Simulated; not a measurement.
# MgI2: a trial structure relaxed, part 2 of 2

The task: take a trial cell of MgI2 to zero force and stress.

DFT PBE+D3(BJ), scalar-relativistic, plane waves, PAW. Earlier steps stand in the parts before.

### Step 4. Full relaxation

The end of the coarse run is the new start.

input.yaml

```yaml
crystal:
  lattice:
    - [4.1283239536, 0.0, 0.0]
    - [-2.0641619768, 3.5752334189, 0.0]
    - [0.0, 0.0, 41.84010784]
  atoms:
    - { symbol: Mg, position: [0.0, 0.0, 0.2051211136] }
    - { symbol: Mg, position: [0.3333333333, 0.6666666667, 0.3684911747] }
    - { symbol: I, position: [0.3333333333, 0.6666666667, 0.2452621368] }
    - { symbol: I, position: [0.6666666667, 0.3333333333, 0.1648746482] }
    - { symbol: I, position: [0.6666666667, 0.3333333333, 0.40873764] }
    - { symbol: I, position: [0.0, 0.0, 0.3283501514] }
  periodic: [true, true, false]
basis:
  ecutwfc: 420
kpoints:
  mp_grid: { grid: [6, 6, 1] }
hamiltonian:
  xc: pbe
  dispersion: d3bj
scf:
  occupations: { method: gaussian, width: 0.02 }
output:
  forces: true
  stress: true
  eigenvalues: true
  write_density: true
  write_potential: true
  elf: true
  volumetric_format: npy
relax:
  adjacent_minimum: "off"
  f_tol: 0.01
  max_steps: 80
  cell: { stress_2d_tol: 0.02 }
```

The run is started by

```console
> dft run input.yaml --threads 1 --pin off --max-ram 2560MiB --backend cpu --events-out ev --progress --plain --runs-dir out
```

Log:

```text
Warning: crystal.periodic: the lattice vector that does not repeat stood 0.000° off the slab's normal, 41.840 Å along it as the deck builds it. The run solves the slab on a vector along the normal, 44.207 Å long, with every atom where it was (on the deck's vector they left 31.64 Å outside them, and the widest stretch free of ions among them is 3.48 Å). A fractional position that the run reports is one of the run's cell, which starts as this one, and not of the deck's: it goes into a deck with that cell's vectors. The slab on that cell runs as it stands in a deck that lists each atom with its symbol and moment, types crystal.periodic and leaves out crystal.checkpoint, crystal.saddle_side, crystal.structure_sha256, crystal.space_group, crystal.setting, crystal.reduce_to_primitive, crystal.supercell, crystal.defects and each atom's wyckoff. Where those keys changed the vectors of the plane, lay the indices of each lattice_plane and lattice_line anew on these rows. Along the normal they count this vector already. An outside_sphere can name other atoms there (type this run's as sites). In the order of the run's atom list the slab is: crystal.lattice: [[4.1283239536, 0.0, 0.0], [-2.0641619768, 3.5752334189, 0.0], [0.0, -0.0, 44.20650775019408]]; position: [0.0, 0.0, 0.19414086183379217]; position: [0.3333333333, 0.6666666667, 0.34876562913903986]; position: [0.3333333333, 0.6666666667, 0.23213311286132482]; position: [0.6666666667, 0.3333333333, 0.1560488129881686]; position: [0.6666666667, 0.3333333333, 0.3868576778900165]; position: [0.0, 0.0, 0.3107733780168603];
Warning: RAYON_NUM_THREADS=1 ignored (pool sized by the plan → 1); use --threads N
crystal.periodic: the lattice vector that does not repeat stood 0.000° off the slab's normal, 41.840 Å along it as the deck builds it. The run solves the slab on a vector along the normal, 44.207 Å long, with every atom where it was (on the deck's vector they left 31.64 Å outside them, and the widest stretch free of ions among them is 3.48 Å). A fractional position that the run reports is one of the run's cell, which starts as this one, and not of the deck's: it goes into a deck with that cell's vectors. The slab on that cell runs as it stands in a deck that lists each atom with its symbol and moment, types crystal.periodic and leaves out crystal.checkpoint, crystal.saddle_side, crystal.structure_sha256, crystal.space_group, crystal.setting, crystal.reduce_to_primitive, crystal.supercell, crystal.defects and each atom's wyckoff. Where those keys changed the vectors of the plane, lay the indices of each lattice_plane and lattice_line anew on these rows. Along the normal they count this vector already. An outside_sphere can name other atoms there (type this run's as sites). In the order of the run's atom list the slab is: crystal.lattice: [[4.1283239536, 0.0, 0.0], [-2.0641619768, 3.5752334189, 0.0], [0.0, -0.0, 44.20650775019408]]; position: [0.0, 0.0, 0.19414086183379217]; position: [0.3333333333, 0.6666666667, 0.34876562913903986]; position: [0.3333333333, 0.6666666667, 0.23213311286132482]; position: [0.6666666667, 0.3333333333, 0.1560488129881686]; position: [0.6666666667, 0.3333333333, 0.3868576778900165]; position: [0.0, 0.0, 0.3107733780168603];
Engine: dft, aarch64-unknown-linux-gnu
Pseudopotentials: kind: paw
Pseudopotential: Mg, paw, valence charge 10, recommended cutoff 420 eV (normal), Mg.paw
Pseudopotential: I, paw, valence charge 17, recommended cutoff 420 eV (normal), I.paw
Functional definition: PBE
  parameter kappa = 0.804
  parameter beta = 0.06672455060314922
  exchange = pbe_x(kappa = kappa, mu = beta*pi^2/3)
  correlation = pbe_c(beta = beta)
Crystal: 6 atoms, lattice volume = 652.476 Å³
Basis set: ecut = 420 eV, 12579 PW (Γ), exchange–correlation on 60×60×600 points (8 copies of the dense FFT grid, shifted against one another)
Bands: 53, of which v1, the nominal top of the filled ones, is band 44 counted from 1 (43 counted from 0)
Symmetry: 12 space group operations
Space group: P-3m1 (ITA 164), of the structure as read, at distance tolerance 8.7e-5 Å
k-points: 7 of 36
Non-local potential: Mg, projectors of the file, l = 0: 3, l = 1: 2, l = 2: 1
Non-local potential: I, projectors of the file, l = 0: 2, l = 1: 2, l = 2: 2, l = 3: 2
PAW form: soft (Blöchl's): semilocal exchange-correlation on the pseudo side does not see the compensation charge
PAW one-centre angular grid: Mg, 110 points (default); XC on 64 Gauss nodes
PAW one-centre angular grid: I, 590 points (default); XC on 64 Gauss nodes
Initial density: superposition of atomic densities (neutral atoms: chi_scale 0, normalization atom), corrected by the library's trained network
Initial wavefunctions: pseudopotential atomic-orbital guess
Functional: x = pbe(κ = 0.804, μ = 0.2195149727645171), c = pbe(β = 0.06672455060314922)
SCF iter   1: F=—  HF=-33907.207635 eV  |F-HF|=—  |Δ(HF+E_count)|=         —  Δρ=5.21e-4  dr2=5.39e-3  ethr=1.77e-3  ⟨swp⟩=22.6  Hψ=2605  notcnv=0  defer=3
preconditioner: auto → Resta (q_TF=auto, 1.954 Å⁻¹)  ε∞=1.7  [insulator: Δε(μ)=3.426 eV  Ē_g=9.954 eV  σ=0.020 eV  W_gap=1.00  n_scr=104 (ndim 8)  ℏωp=8.2 eV  f_vac=0.685  D(μ)=0.00/eV (n_scr^D=0)  ε∞_Penn≈1.7  vacuum switching on, ρ_ref=7.2e-3 e/Å³]
SCF iter   2: F=—  HF=-33907.204121 eV  |F-HF|=—  |Δ(HF+E_count)|=   3.51e-3  Δρ=2.95e-4  dr2=1.10e-3  ethr=6.12e-6  ⟨swp⟩=4.4  Hψ=961  notcnv=0  defer=27
SCF iter   3: F=—  HF=-33907.204254 eV  |F-HF|=—  |Δ(HF+E_count)|=   1.34e-4  Δρ=1.39e-4  dr2=2.50e-4  ethr=1.25e-6  ⟨swp⟩=3.1  Hψ=556  notcnv=0  defer=27
SCF iter   4: F=—  HF=-33907.204402 eV  |F-HF|=—  |Δ(HF+E_count)|=   1.48e-4  Δρ=5.80e-5  dr2=4.25e-5  ethr=2.84e-7  ⟨swp⟩=2.6  Hψ=482  notcnv=0  defer=27
SCF iter   5: F=—  HF=-33907.204409 eV  |F-HF|=—  |Δ(HF+E_count)|=   6.74e-6  Δρ=1.89e-5  dr2=2.01e-6  ethr=4.83e-8  ⟨swp⟩=3.0  Hψ=518  notcnv=0  defer=27
iter 6 did not close the SCF: its close was put off until two iterations running show no level that it waits for move by more than its bar (scf_convergence_deferred on its scf_iter line)
SCF iter   6: F=-33907.204413 eV  HF=-33907.204413 eV  |F-HF|=4.56e-7  |Δ(HF+E_count)|=   3.77e-6  Δρ=4.65e-6  dr2=8.52e-8  ethr=1.14e-10  ⟨swp⟩=29.7  Hψ=3991  notcnv=0
iter 7 did not close the SCF: its close was put off until two iterations running show no level that it waits for move by more than its bar (scf_convergence_deferred on its scf_iter line)
SCF iter   7: F=-33907.204413 eV  HF=-33907.204413 eV  |F-HF|=1.81e-7  |Δ(HF+E_count)|=   3.05e-7  Δρ=1.39e-6  dr2=8.01e-9  ethr=9.68e-11  ⟨swp⟩=13.7  Hψ=2592  notcnv=0
SCF iter   8: F=-33907.204413 eV  HF=-33907.204413 eV  |F-HF|=4.10e-9  |Δ(HF+E_count)|=   1.80e-7  Δρ=2.20e-7  dr2=2.99e-10  ethr=9.11e-12  ⟨swp⟩=14.1  Hψ=2500  notcnv=0
SCF 1 converged in 8 iterations: F = -33907.204413 eV  dr2 = 2.99e-10
relax step   1: F+E_penalty+E_count = -33907.20441349 eV  Δ(F+E_penalty+E_count) = +0.000e0 eV  max|allowed force component| = 2.071e-2 eV/Å  Δτ_max = 0.0000 Å  P = -0.010 N/m  Ω = 652.476 Å³  fix = [c, alpha, beta]  reactions: c -0.000 N/m  (8 SCF iters, dr2 threshold 1.00e-7 eV, accepted)
[... 13 lines left out ...]
relax step   2: F+E_penalty+E_count = -33907.20380901 eV  Δ(F+E_penalty+E_count) = +6.045e-4 eV  max|allowed force component| = 4.271e-2 eV/Å  Δτ_max = 0.0516 Å  P = +0.013 N/m  Ω = 653.449 Å³  energy of the carried Pulay correction = -2.590e-5 eV  fix = [c, alpha, beta]  (7 SCF iters, dr2 threshold 2.68e-8 eV, rejected (line search))
[... 14 lines left out ...]
relax step   3: F+E_penalty+E_count = -33907.20469920 eV  Δ(F+E_penalty+E_count) = -2.857e-4 eV  max|allowed force component| = 2.117e-3 eV/Å  Δτ_max = 0.0209 Å  P = -0.002 N/m  Ω = 652.727 Å³  energy of the carried Pulay correction = -6.692e-6 eV  fix = [c, alpha, beta]  reactions: c -0.000 N/m  (10 SCF iters, accepted)
[... 12 lines left out ...]
relax step   4: F+E_penalty+E_count = -33907.20470671 eV  Δ(F+E_penalty+E_count) = -7.509e-6 eV  max|allowed force component| = 2.117e-3 eV/Å  Δτ_max = 0.0000 Å  P = -0.002 N/m  Ω = 652.727 Å³  fix = [c, alpha, beta]  reactions: c -0.000 N/m  stress off target by 2.33e-3 N/m on what of the cell is left free  SCF on the basis re-selected at this cell (its energy is not comparable with the rows above)  (7 SCF iters)
basis re-selected at this cell: Δ(F+E_penalty+E_count) = -7.509e-6 eV, ΔP = -0.000 N/m vs the last step (what re-selecting the basis moved, of the pressure what is left beyond the Pulay correction that the steps carried, after the strain that the cell walked since its last selection, with what the two solves' SCF thresholds leave and, on support functions, any second-order correction that the steps lacked; it is no measure of the basis error at this ecutwfc). This SCF's stress stands 2.33e-3 N/m from its target on what of the cell is left free (relax.cell.stress_2d_tol is 2.00e-2 N/m) and its largest allowed force component is 2.12e-3 eV/Å (relax.f_tol is 1.00e-2 eV/Å): within both
SCF converged after 7 iterations
Free energy (F): -33907.204707 eV
Harris-Foulkes:  -33907.204707 eV  (|F-HF|=7.86e-10)
Internal energy: -33907.204707 eV  (E = F + TS)
E sigma→0 (E₀):  -33907.204707 eV
Fermi energy:    -4.598181 eV
--- Per-component energies (eV) ---
  E_band       = -3232.837316
  E_kinetic    = 908.117530
  E_local      = -329633.012778  (includes V_loc(G=0)·N_el)
  E_nonlocal   = -171.206945
  E_hartree    = 163990.231597
  E_xc         = -570.558695
  E_vxc        = -589.671784  (∫ρ·V_xc dr)
  E_paw        = -19852.602949  (= ΣΔE_a)
  E_vpaw       = -1727.526469  (= ΣTr[D̂ρ^β])
  E_aug_tail   = -0.000059  (compensation charges beyond the density's cutoff)
  E_ewald      = 151423.464220
  E_disp       = -1.636629  (pairwise vdW)
  E_smearing   = -0.000000  (= −TS)
  E_closure    = 0.000000  (closes the sum)
  Σ components = -33907.204707   (vs F -33907.204707, Δ=0.00e0)
--- Forces (eV/Å), atoms counted from 1 ---
  atom   1  Mg    -0.00000000    -0.00000000    -0.00195583
  atom   2  Mg     0.00000000     0.00000000     0.00195583
  atom   3  I      0.00000000     0.00000000     0.00211711
  atom   4  I      0.00000000    -0.00000000     0.00100691
  atom   5  I      0.00000000     0.00000000    -0.00100691
  atom   6  I     -0.00000000    -0.00000000    -0.00211711
  max |Σ_I F_I| component: 4.63e-18 eV/Å
--- 2D stress c σ (N/m, compression-positive) ---
       -0.002332      -0.000000      -0.000000
       -0.000000      -0.002332      -0.000000
       -0.000000      -0.000000      -0.000000
  P = ½ c Tr σ = -0.0023 N/m
--- Band table (eV; the first three rows and the last of 7) ---
  k-point 0: bands = ["-81.4964", "-81.4964", "-49.9369", "-49.9369", "-49.9369", "-49.9369", "-49.9270", "-49.9270", "-49.9268", "-49.9268", "-49.9221", "-49.9220", "-49.9122", "-49.9122", "-49.9122", "-49.9122", "-49.9029", "-49.9029", "-49.9029", "-49.9029", "-49.8983", "-49.8983", "-48.2498", "-48.2498", "-48.2498", "-48.2498", "-48.2481", "-48.2481", "-18.3375", "-18.2497", "-17.8081", "-17.7088", "-9.6811", "-9.2425", "-7.4118", "-6.6881", "-6.6659", "-6.6659", "-6.6051", "-6.6051", "-6.3807", "-6.3807", "-6.3255", "-6.3255", "-2.3759", "-1.8883 (-1.8883°)", "-1.4424 (-1.4424°)", "-1.3599 (-1.3599°)", "-0.3569 (-0.3629°)", "-0.3479 (-0.3545°)", "0.3816", "0.3816", "0.4700"]
[... 3 lines left out ...]
  ° read free of the cell's end (the report's vacuum.weakly_bound_levels)
--- Relaxed structure (3 steps of the walk, 2 accepted, 1 SCFs on fresh bases) ---
  F+E_penalty+E_count = -33907.20470671 eV   max|allowed force component| = 2.117e-3 eV/Å   (the final SCF, on the basis selected at the relaxed cell)
  cell:  # Å, volume = 652.7270 Å³
    - [4.12911887031127, 0.0, -3.992751791618509e-99]
    - [-2.064559435155635, 3.575921836935263, -5.468071337431253e-99]
    - [-4.2754787415874326e-98, -9.229527300908305e-98, 44.20650775019408]
  atoms:
    - { symbol: Mg, position: [-3.837953951336361e-35, -4.085039222276168e-34, 0.1937108989526387] }
    - { symbol: Mg, position: [0.3333333333333333, 0.6666666666666666, 0.3491955919570954] }
    - { symbol: I, position: [0.3333333333333333, 0.6666666666666666, 0.23165940639661795] }
    - { symbol: I, position: [0.6666666666666666, 0.3333333333333333, 0.15567674683924285] }
    - { symbol: I, position: [0.6666666666666666, 0.3333333333333333, 0.3872297440704913] }
    - { symbol: I, position: [1.4195961411225515e-33, 2.3208409647437127e-33, 0.3112470845131161] }
```

Wall time 66 s (1 thread of Arm Neoverse V2, shared host); peak memory 0.79 GiB.

Relaxation path:

```csv
step,energy from step 1 (eV/cell),largest force component (eV/Å),area (Å²)
1,0.0000,0.0207,14.760
2,0.0006,0.0427,14.782
3,-0.0003,0.0021,14.765
4,-0.0003,0.0021,14.765
```

Step 1 is the start. The plane-wave basis is chosen anew at step 4, where the geometry repeats and the energy can jump. Not accepted: step 2. The program itself set the box along c to 44.2 Å, to cut off the images.

```csv
,before,after
a (Å),4.128,4.129
b (Å),4.128,4.129
γ (°),120.0,120.0
area (Å²/atom),2.46,2.46
thickness between outermost nuclei (Å),10.20,10.24
shortest distance (Å),2.916,2.915
layer group,p-3m1 (No. 72),p-3m1 (No. 72)
```

Density in a lattice plane of the grid's cell (edges 4.13 and 44.21 Å, at 0.000 of the third edge), which holds Mg and I.

Ten even steps from ' ' (0.00 e/Å³) to '@' (17.98 e/Å³):
```
            
            
            
            
            
            
            
            
            
            
            
            
            
==          
            
@@          
            
            
            
            
```
Columns run along the first of these edges and rows up along the second, over one cell in 6 and 20 even steps from the bottom left corner. Atoms in the plane (fractional): Mg at (1.00, 0.19), I at (0.00, 0.31).

ELF in the same plane.

Values, 12 rows by 6 columns:
```
0.00 0.00 0.00 0.00 0.00 0.00
0.00 0.00 0.00 0.00 0.00 0.00
0.00 0.00 0.00 0.00 0.00 0.00
0.00 0.00 0.00 0.00 0.00 0.00
0.00 0.00 0.00 0.00 0.00 0.00
0.00 0.00 0.00 0.00 0.00 0.00
0.01 0.05 0.43 0.61 0.43 0.05
0.61 0.72 0.55 0.10 0.55 0.72
0.01 0.09 0.59 0.74 0.59 0.09
0.05 0.30 0.73 0.72 0.73 0.30
0.00 0.00 0.00 0.01 0.00 0.00
0.00 0.00 0.00 0.00 0.00 0.00
```
Columns run along the first of these edges and rows up along the second, over one cell in 6 and 12 even steps from the bottom left corner. Atoms in the plane (fractional): Mg at (1.00, 0.19), I at (0.00, 0.31).

Both are smooth fields of the valence electrons: close to the nuclei they are not physical.

Outside the cores ELF peaks at 0.83 beside I, off the lines to its neighbours, 1.3 Å from I; 0.83 on the I–Mg line, 1.4 Å from I.

### Step 5. Outcome

What follows sums up all 2 parts. Changes of volume or cell count from the first structure of part 1.

| quantity | value |
| --- | --- |
| symmetry at the end (tolerance 0.02 Å) | layer group p-3m1 (No. 72) |
| relaxed cell | a = 4.129 Å, b = 4.129 Å, γ = 120.0° |
| area | 2.46 Å²/atom |
| thickness between outermost nuclei | 10.24 Å |
| energy over the elements | -1.04 eV/atom |
| gap on the mesh | 3.45 eV |

**Reading.** The layer group p-3m1 (No. 72) is kept, and the area per atom grows by 20.3 % from the first guess. A negative formation energy is needed for stability but isn't enough; other structures and compounds were not set against it here. No finished test with a distortion of lower symmetry is shown, so the end may be a saddle point. These runs have no spin-orbit coupling; with I it would split and shift bands.
